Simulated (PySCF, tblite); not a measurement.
**C4H11B3NP: geometry, infrared bands and NMR shifts**

What infrared bands and NMR shifts should C4H11B3NP (`C#CB(NBP)B(C)C`) show?

Computed with tblite 0.8.0 and PySCF 2.14.0, with density-fitted response routines of our own, on a single molecule in the gas phase. Atoms are numbered from 0 throughout.

## Step 1: The molecule as given

20 atoms, charge 0, multiplicity 1; geometry from: force field or distance geometry start.

Bonds of the start (Å): C0–C1 1.20, C1–B2 1.56, B2–N3 1.50, N3–B4 1.51, B4–P5 1.94, B2–B6 1.68, B6–C7 1.59, B6–C8 1.58, C0–H9 1.07, N3–H10 1.02, B4–H11 1.19, P5–H12 1.44, P5–H13 1.44, C7–H14 1.11, C7–H15 1.10, C7–H16 1.10, C8–H17 1.11, C8–H18 1.11, C8–H19 1.12.

## Step 2: Geometry optimisation with GFN2-xTB

Job settings and geometry (Å):

```
{"job": {"kind": "relax", "xc": "GFN2-xTB", "basis": "xTB"}, "charge": 0, "multiplicity": 1}
C     -0.253300     3.496100     0.419700
C     -0.149700     2.311300     0.279400
B      0.022400     0.766000     0.126600
N      1.327700     0.310500    -0.446800
B      1.892500    -0.939000     0.194200
P      3.814600    -0.947600     0.455100
B     -1.400700    -0.076200    -0.169300
C     -1.427700    -0.967500    -1.487600
C     -2.495100    -0.225000     0.956800
H     -0.367500     4.555900     0.530600
H      1.454100     0.407900    -1.449600
H      1.379400    -2.007300     0.155400
H      4.382300    -0.271400    -0.687000
H      4.377000    -2.278200     0.488900
H     -1.133100    -0.273700    -2.301900
H     -2.440900    -1.352700    -1.694200
H     -0.670400    -1.770100    -1.448500
H     -2.445800    -1.246000     1.391500
H     -2.352400     0.562500     1.722000
H     -3.518300    -0.044700     0.552100
```

Run with:

```bash
$ OMP_NUM_THREADS=1 python probes_run.py task.json out
```

One launch serves the whole session: the jobs run in the order shown.

The program printed:

```text
step      E/eV     max force
  0    -630.34165    2.518
  1    -630.63487    4.027
  2    -631.04239    2.974
  3    -631.28305    1.208
  4    -631.42202    1.464
  5    -631.55956    1.445
  6    -631.75083    1.736
  7    -631.90471    1.646
  8    -632.12145    0.933
  9    -632.19074    0.772
 10    -632.27236    0.852
 11    -632.31110    1.492
 12    -632.36190    0.750
 13    -632.39549    0.477
 14    -632.41538    0.423
 15    -632.44694    0.463
 16    -632.46605    0.412
 17    -632.48643    0.348
 18    -632.50478    0.322
 19    -632.52483    0.384
 20    -632.54694    0.445
 21    -632.56966    0.384
 22    -632.58914    0.345
 23    -632.60619    0.300
 24    -632.62170    0.234
 25    -632.63588    0.275
 26    -632.64897    0.347
 27    -632.66128    0.314
 28    -632.67432    0.259
 29    -632.68877    0.246
 30    -632.70249    0.232
 31    -632.71305    0.248
 32    -632.72058    0.165
 33    -632.72640    0.237
 34    -632.73263    0.145
 35    -632.73856    0.185
 36    -632.74115    0.140
 37    -632.74379    0.124
 38    -632.74647    0.151
 39    -632.74946    0.129
 40    -632.75181    0.124
 41    -632.75341    0.089
 42    -632.75499    0.113
 43    -632.75694    0.135
 44    -632.75935    0.137
 45    -632.76186    0.157
 46    -632.76415    0.125
 47    -632.76619    0.107
 48    -632.76808    0.101
 49    -632.76994    0.109
 50    -632.77202    0.103
 51    -632.77463    0.138
 52    -632.77806    0.148
 53    -632.78216    0.147
 54    -632.78627    0.177
 55    -632.78992    0.167
 56    -632.79319    0.137
 57    -632.79558    0.155
 58    -632.79760    0.150
 59    -632.79890    0.087
 60    -632.80001    0.068
 61    -632.80072    0.089
 62    -632.80216    0.091
 63    -632.80360    0.140
 64    -632.80519    0.104
 65    -632.80662    0.090
 66    -632.80794    0.102
 67    -632.80923    0.098
 68    -632.81051    0.108
 69    -632.81164    0.082
 70    -632.81250    0.092
 71    -632.81328    0.076
 72    -632.81401    0.071
 73    -632.81475    0.064
 74    -632.81512    0.042
 75    -632.81548    0.039
 76    -632.81583    0.050
 77    -632.81632    0.057
 78    -632.81692    0.055
 79    -632.81758    0.057
 80    -632.81812    0.047
 81    -632.81852    0.049
 82    -632.81882    0.050
 83    -632.81908    0.047
 84    -632.81930    0.036
 85    -632.81950    0.035
 86    -632.81969    0.037
 87    -632.81990    0.034
 88    -632.82014    0.054
 89    -632.82041    0.036
 90    -632.82064    0.031
 91    -632.82083    0.033
 92    -632.82104    0.039
 93    -632.82135    0.051
 94    -632.82179    0.053
 95    -632.82224    0.055
 96    -632.82260    0.039
 97    -632.82290    0.041
 98    -632.82323    0.049
 99    -632.82363    0.048
100    -632.82401    0.040
101    -632.82429    0.036
102    -632.82451    0.038
103    -632.82478    0.044
104    -632.82515    0.082
105    -632.82561    0.063
106    -632.82607    0.047
107    -632.82646    0.042
108    -632.82679    0.051
109    -632.82722    0.058
110    -632.82764    0.045
111    -632.82790    0.036
112    -632.82811    0.034
113    -632.82832    0.032
114    -632.82854    0.036
115    -632.82880    0.043
116    -632.82910    0.044
117    -632.82939    0.038
118    -632.82962    0.040
119    -632.82981    0.036
120    -632.83001    0.035
121    -632.83020    0.032
122    -632.83034    0.023
123    -632.83044    0.021
124    -632.83054    0.024
125    -632.83063    0.021
126    -632.83070    0.022
127    -632.83077    0.025
128    -632.83085    0.025
129    -632.83105    0.031
130    -632.83130    0.038
131    -632.83163    0.042
132    -632.83188    0.040
133    -632.83211    0.035
134    -632.83232    0.037
135    -632.83251    0.028
136    -632.83267    0.022
137    -632.83282    0.028
138    -632.83298    0.035
139    -632.83316    0.034
140    -632.83333    0.025
141    -632.83342    0.019
142    -632.83348    0.024
143    -632.83353    0.025
144    -632.83360    0.017
145    -632.83365    0.015
146    -632.83369    0.012
147    -632.83373    0.016
148    -632.83378    0.020
149    -632.83385    0.021
150    -632.83395    0.025
151    -632.83404    0.026
152    -632.83415    0.028
153    -632.83427    0.029
154    -632.83441    0.029
155    -632.83457    0.025
156    -632.83472    0.030
157    -632.83487    0.034
158    -632.83504    0.030
159    -632.83518    0.033
160    -632.83537    0.034
161    -632.83554    0.032
162    -632.83579    0.033
163    -632.83592    0.028
164    -632.83603    0.015
165    -632.83608    0.014
166    -632.83611    0.013
167    -632.83613    0.015
168    -632.83614    0.010
169    -632.83615    0.005
```

Relaxation path: (not every step is listed)

```csv
step,energy from step 0 (eV),largest force (eV/Å)
0,0.0000,2.5176
1,-0.2932,4.0265
2,-0.7007,2.9744
3,-0.9414,1.2081
4,-1.0804,1.4644
5,-1.2179,1.4449
6,-1.4092,1.7355
7,-1.5631,1.6465
8,-1.7798,0.9329
23,-2.2645,0.2999
38,-2.4048,0.1515
53,-2.4405,0.1467
68,-2.4689,0.1084
83,-2.4774,0.0469
98,-2.4816,0.0494
113,-2.4867,0.0324
128,-2.4892,0.0247
143,-2.4919,0.0246
158,-2.4934,0.0302
164,-2.4944,0.0154
165,-2.4944,0.0145
166,-2.4945,0.0130
167,-2.4945,0.0153
168,-2.4945,0.0100
169,-2.4945,0.0049
```

Close pairs (by a distance rule), those that changed most:

```csv
bond,before (Å),after (Å),change (Å)
N3–B4,1.514,1.401,-0.113
B2–N3,1.497,1.432,-0.065
P5–H13,1.445,1.382,-0.063
P5–H12,1.444,1.386,-0.058
C1–B2,1.562,1.519,-0.043
B4–P5,1.940,1.902,-0.037
C8–H19,1.115,1.090,-0.025
C8–H17,1.111,1.090,-0.021
```

The next job starts from the end point, and lists it.

## Step 3: Vibrational analysis with GFN2-xTB

Job settings and geometry (Å):

```
{"job": {"kind": "ir", "xc": "GFN2-xTB", "basis": "xTB"}, "charge": 0, "multiplicity": 1}
C     -0.271341     3.557119    -0.361367
C     -0.117801     2.367521    -0.246221
B      0.062816     0.866228    -0.102389
N      1.401794     0.415506     0.130488
B      1.838572    -0.903330     0.311583
P      3.665501    -1.268081     0.696261
B     -1.236791    -0.165036    -0.205873
C     -1.709278    -0.755762    -1.598503
C     -2.084636    -0.580462     1.064741
H     -0.409784     4.595503    -0.461963
H      2.108693     1.142004     0.174487
H      1.056353    -1.775515     0.310230
H      4.240824    -0.352465    -0.170146
H      3.830130    -2.334656    -0.167223
H     -1.875227     0.039867    -2.324027
H     -2.615402    -1.355964    -1.549462
H     -0.923320    -1.380043    -2.023387
H     -2.132905    -1.665553     1.150920
H     -1.717299    -0.188564     2.010262
H     -3.116050    -0.247638     0.948857
```

The program printed:

```text
mode    cm-1     km/mol
  1     -65.5      0.49
  2      39.7      0.17
  3      61.0      2.54
  4      63.8      1.51
  5      66.0      1.27
  6      81.0      0.16
  7     101.1      5.34
  8     131.6      2.05
  9     182.4      6.84
 10     200.7      1.40
 11     251.2      1.06
 12     262.5      0.99
 13     298.5      3.84
 14     402.4      0.43
 15     425.4      0.04
 16     519.4      6.93
 17     548.6      3.70
 18     572.7     65.52
 19     653.0      6.38
 20     670.3     33.66
 21     696.2     16.75
 22     712.7      0.65
 23     756.3    100.35
 24     787.6     28.86
 25     828.8     23.50
 26     842.5     40.53
 27     844.5     71.55
 28     867.6      2.49
 29     991.8     34.69
 30    1032.9    159.44
 31    1088.8     77.94
 32    1117.3     32.94
 33    1139.1     70.55
 34    1174.4     13.65
 35    1260.1     96.14
 36    1359.9    728.22
 37    1372.6     30.48
 38    1381.1     21.21
 39    1487.6      3.19
 40    1488.7      3.43
 41    1491.5      0.80
 42    1497.7      3.83
 43    2195.8     28.81
 44    2288.6    132.08
 45    2388.2    160.61
 46    2627.6    102.96
 47    2997.3      0.65
 48    3000.5     52.97
 49    3011.2     11.07
 50    3015.5     34.24
 51    3025.5     48.62
 52    3033.6     39.45
 53    3354.6      2.80
 54    3365.2      6.45
```

The strongest bands and the atoms that carry them (share of the mass-weighted mode):

```csv
cm⁻¹,km/mol,atoms
756,100.3,"H13 33 %, B4 25 %, H11 20 %"
1033,159.4,"H11 48 %, N3 12 %, B2 10 %"
1089,77.9,"B6 62 %, C8 14 %"
1260,96.1,"H10 59 %, B4 16 %, B2 15 %"
1360,728.2,"N3 45 %, H10 24 %, B4 22 %"
2289,132.1,"H12 65 %, H13 32 %"
2388,160.6,"H13 65 %, H12 32 %"
2628,103.0,H11 92 %
```

## Step 4: Nuclear shieldings: PBE0/pcSseg-1

Settings changed since step 3:

```diff
@@ -1,2 +1,2 @@
-{"job": {"kind": "ir", "xc": "GFN2-xTB", "basis": "xTB"}, "charge": 0, "multiplicity": 1}
+{"job": {"kind": "nmr", "xc": "PBE0", "basis": "pcSseg-1"}, "charge": 0, "multiplicity": 1}
 C     -0.271341     3.557119    -0.361367
```

With the program's defaults for keys left out, this is: GIAO PBE0/pcSseg-1 NMR shielding, non-relativistic, gas phase.

The program printed:

```text
coarse grid: 17112 points
cycle   1  E = -629.0269401440  dE =  8.370e-01  |g| = 5.665e-01  |ddm| = 4.017e+00
cycle   2  E = -629.0018893497  dE =  2.505e-02  |g| = 6.552e-01  |ddm| = 1.190e+00
cycle   3  E = -629.1049607965  dE = -1.031e-01  |g| = 1.876e-01  |ddm| = 6.510e-01
cycle   4  E = -629.1135386405  dE = -8.578e-03  |g| = 4.590e-02  |ddm| = 1.555e-01
cycle   5  E = -629.1140041112  dE = -4.655e-04  |g| = 1.798e-02  |ddm| = 4.542e-02
cycle   6  E = -629.1140786850  dE = -7.457e-05  |g| = 4.597e-03  |ddm| = 1.671e-02
cycle   7  E = -629.1140832637  dE = -4.579e-06  |g| = 1.036e-03  |ddm| = 4.287e-03
final grid: 160472 points
cycle   8  E = -629.1604540896  dE = -4.924e-05  |g| = 9.134e-03  |ddm| = 4.331e-02
cycle   9  E = -629.1604456452  dE =  8.444e-06  |g| = 1.098e-02  |ddm| = 1.659e-02
cycle  10  E = -629.1604745254  dE = -2.888e-05  |g| = 1.563e-03  |ddm| = 9.307e-03
cycle  11  E = -629.1604750696  dE = -5.441e-07  |g| = 4.156e-04  |ddm| = 1.353e-03
cycle  12  E = -629.1604751007  dE = -3.111e-08  |g| = 2.373e-04  |ddm| = 4.674e-04
cycle  13  E = -629.1604751147  dE = -1.399e-08  |g| = 3.768e-05  |ddm| = 1.774e-04
cycle  14  E = -629.1604751150  dE = -3.520e-10  |g| = 1.023e-05  |ddm| = 4.493e-05
converged SCF energy = -629.1604751150

GIAO shielding tensors (ppm)
atom      isotropic    diamagn.    paramagn.     s11        s22        s33       span
  0 C       69.880     262.485    -192.606      7.344     22.483    179.812    172.467
  1 C       92.066     256.407    -164.341    -14.668     -4.724    295.590    310.257
  2 B       47.342     194.740    -147.398    -32.200     53.820    120.406    152.605
  3 N       66.959     320.573    -253.614    -85.788     73.395    213.269    299.057
  4 B       41.965     197.019    -155.054    -24.817     34.982    115.729    140.547
  5 P      546.874     966.816    -419.942    494.381    521.546    624.696    130.315
  6 B       -1.712     192.475    -194.188    -77.810    -53.506    126.180    203.990
  7 C      168.012     253.308     -85.296    141.505    180.253    182.279     40.774
  8 C      168.120     252.392     -84.273    142.140    179.378    182.841     40.702
  9 H       28.253      34.086      -5.832     24.861     25.161     34.738      9.878
 10 H       24.347      31.626      -7.279     20.968     23.398     28.677      7.709
 11 H       25.787      33.075      -7.288     20.662     25.766     30.931     10.269
 12 H       29.930      29.992      -0.061     25.191     28.111     36.489     11.298
 13 H       29.717      29.591       0.127     25.189     27.082     36.882     11.693
 14 H       30.386      30.575      -0.189     26.663     29.370     35.124      8.461
 15 H       30.526      30.596      -0.070     27.583     29.430     34.566      6.983
 16 H       30.765      31.921      -1.156     27.115     29.483     35.698      8.583
 17 H       30.648      30.837      -0.189     27.508     29.027     35.408      7.901
 18 H       30.202      31.975      -1.773     27.036     29.471     34.098      7.062
 19 H       30.702      29.593       1.109     27.130     28.998     35.978      8.849
```

It took 76 s on 1 thread of Arm Neoverse N1, shared host; peak memory 1.1 GiB.

Shifts follow as δ = σ(reference) − σ, with reference shieldings (ppm) from runs at the same level and on the same kind of geometry: ¹H TMS 31.72, ¹³C TMS 186.9, ¹⁵N NH3 267.7, ³¹P H3PO4 318.4, ¹¹B BF3·OEt2 100.1. The references are single molecules in the gas phase, so shifts against H2O, NH3, PH3, H3PO4 or CFCl3 are not on the usual liquid scales and can be off by tens of ppm. Atoms listed in one row are averaged.

```csv
atoms,environment,σ (ppm),δ (ppm),δ scaled to CDCl3
C0,terminal alkyne carbon,69.9,117.0,112.3
C1,alkyne carbon,92.1,94.9,90.7
"C7, C8",methyl carbon bonded to B,168.1,18.9,16.5
H10,hydrogen on a nitrogen bonded to 2 B,24.35,7.37,–
H11,"hydrogen on a boron bonded to N, P",25.79,5.93,–
H9,hydrogen on a terminal alkyne carbon,28.25,3.46,3.37
"H12, H13",hydrogen on a phosphorus bonded to B,29.82,1.89,–
"H14, H15, H16, H17, H18, H19",hydrogen on a methyl carbon bonded to B,30.54,1.18,1.22
B6,"boron bonded to 2 C, B",-1.7,101.8,–
B4,"boron bonded to N, P, H",42.0,58.1,–
B2,"boron bonded to C, B, N",47.3,52.7,–
N3,"nitrogen bonded to 2 B, H",67.0,200.8,–
P5,"phosphorus bonded to B, 2 H",546.9,-228.5,–
```

The scaled column applies a straight-line fit of computed shieldings to shifts measured in CDCl3 (root-mean-square error 0.16 ppm for H, 1.9 ppm for C).

The run also stored atomic charges by several schemes (e):

```csv
atoms,Mulliken,IAO,Hirshfeld,ESP fit
C0,-0.27,-0.19,-0.09,-0.26
C1,-0.07,-0.13,-0.12,-0.32
B2,0.55,0.15,0.13,0.36
N3,-0.50,-0.39,-0.20,-0.61
B4,0.15,-0.02,0.11,0.25
P5,-0.14,0.07,0.00,-0.34
B6,0.12,0.23,0.15,0.60
"C7, C8",-0.50,-0.56,-0.19,-0.72
```

Mayer bond orders: C0–C1 2.49, C1–B2 0.99, B2–N3 1.12, N3–B4 1.24, B4–P5 1.10, B2–B6 0.94, B6–C7 1.03, B6–C8 1.06.

## Step 5: What came out

| quantity | value |
| --- | --- |
| strongest single infrared mode (GFN2-xTB) | 1360 cm⁻¹, 728 km/mol |
| zero-point energy (GFN2-xTB) | 91.6 kcal/mol |
| ¹³C shifts against TMS (PBE0/pcSseg-1, means over atoms taken as alike) | 117.0, 94.9, 18.9 ppm |
| ¹H shifts against TMS (PBE0/pcSseg-1, means over atoms taken as alike) | 7.37, 5.93, 3.46, 1.89, 1.18 ppm |
| ¹¹B shifts against BF3·OEt2 (PBE0/pcSseg-1) | 101.8, 58.1, 52.7 ppm |
| ¹⁵N shifts against NH3 (PBE0/pcSseg-1) | 200.8 ppm |
| ³¹P shifts against H3PO4 (PBE0/pcSseg-1) | -228.5 ppm |

**Reading.** The optimisation took 169 steps and gained 2.495 eV; among the close pairs (by a distance rule), N3–B4 changed most, from 1.514 to 1.401 Å. The lowest mode is imaginary (66i cm⁻¹), so the xTB geometry is not a minimum. The strongest single mode, at 1360 cm⁻¹, has its largest shares on N3, H10 and B4 (the list is cut at 3 atoms). GFN2-xTB is a fitted tight-binding method: band positions and strengths are rough. Its intensities can rank the bands wrongly.
